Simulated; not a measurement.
# Zr2GaAs3: from a guess to a relaxed structure

The task: take a trial cell of Zr2GaAs3 to zero force and stress.

Program: an electronic-structure code. Level of theory: DFT PBE, scalar-relativistic, plane waves, PAW. These are calculated values, not measurements.

**1. The system as given**

Symmetry: P6/mmm, No. 191, hexagonal system. Conventional cell: a = 4.529 Å, b = 4.529 Å, c = 6.880 Å, α = 90.00°, β = 90.00°, γ = 120.00°. Zr (site symmetry 6mm) is surrounded by 1 As at 1.69 Å and 1 Ga at 1.75 Å. Around Ga (site symmetry 6/mmm) lie 2 Zr at 1.75 Å. Around As (site symmetry -6m2) lie 6 As at 2.61 Å. As (site symmetry 6/mmm) is surrounded by 2 Zr at 1.69 Å.

As a file:

```xyz
6
Lattice="4.5292 0.0000 0.0000 -2.2646 3.9224 0.0000 0.0000 0.0000 6.8804" Properties=species:S:1:pos:R:3 pbc="T T T"
Zr    0.0000    0.0000    1.6891
Zr    0.0000    0.0000    5.1913
Ga    0.0000    0.0000    3.4402
As    0.0000    2.6150    0.0000
As    2.2646    1.3075    0.0000
As    0.0000    0.0000    0.0000
```

Recipe of the guess: random cell by space group and Wyckoff sites (P6/mmm, No. 191). Lengths come from tabulated atomic sizes and are only a guess.

**2. Probe: one point on a coarse mesh**

File input.yaml:

```yaml
crystal:
  lattice:
    - [4.52923863, 0.0, 0.0]
    - [-2.26461931, 3.92243571, 0.0]
    - [0.0, 0.0, 6.88036326]
  atoms:
    - { symbol: Zr, position: [0.0, 0.0, 0.24549429] }
    - { symbol: Zr, position: [0.0, 0.0, 0.75450571] }
    - { symbol: Ga, position: [0.0, 0.0, 0.5] }
    - { symbol: As, position: [0.33333333, 0.66666667, 0.0] }
    - { symbol: As, position: [0.66666667, 0.33333333, 0.0] }
    - { symbol: As, position: [0.0, 0.0, 0.0] }
basis:
  ecutwfc: 420
kpoints:
  mp_grid: { grid: [6, 6, 4] }
hamiltonian:
  xc: pbe
scf:
  occupations: { method: gaussian, width: 0.1 }
  lower_state_search: "off"
output:
  forces: true
  stress: true
  eigenvalues: true
```

On the command line:

```
dft run input.yaml --threads 1 --pin off --max-ram 2560MiB --backend cpu --events-out ev --progress --plain --runs-dir out
```

Log, cut to the lines that bear on the results:

```text
[...]
SCF converged after 9 iterations
Free energy (F): -26674.443905 eV
[...]
E sigma→0 (E₀):  -26674.430658 eV
Entropy (-TS):   -0.026495 eV (-4.416 meV/atom)
Fermi energy:    12.597090 eV
[...]
--- Forces (eV/Å), atoms counted from 1 ---
  atom   1  Zr     0.00000000     0.00000000    14.79065478
  atom   2  Zr     0.00000000     0.00000000   -14.79065478
  atom   3  Ga     0.00000000     0.00000000     0.00000000
  atom   4  As    -0.00000000     0.00000000     0.00000000
  atom   5  As     0.00000000    -0.00000000     0.00000000
  atom   6  As     0.00000000    -0.00000000     0.00000000
[...]
--- Stress (GPa, compression-positive) ---
       17.888556      -0.000000       0.000000
       -0.000000      17.888556       0.000000
        0.000000       0.000000     332.125187
  P = ⅓ Tr σ = 122.6341 GPa (1226.341 kbar)
--- Band table (eV; the first three rows and the last of 21) ---
[...]
```

Wall time 4.6 s (1 thread of INTEL XEON PLATINUM 8581C at 2.30GHz (Emerald Rapids), shared host); peak memory 0.49 GiB.

From the probe: pressure 122.6 GPa, largest force 14.79 eV/Å, gap on this mesh none (metal). A cheap, loose relaxation comes first.

(Part 1 of 3 ends here.)
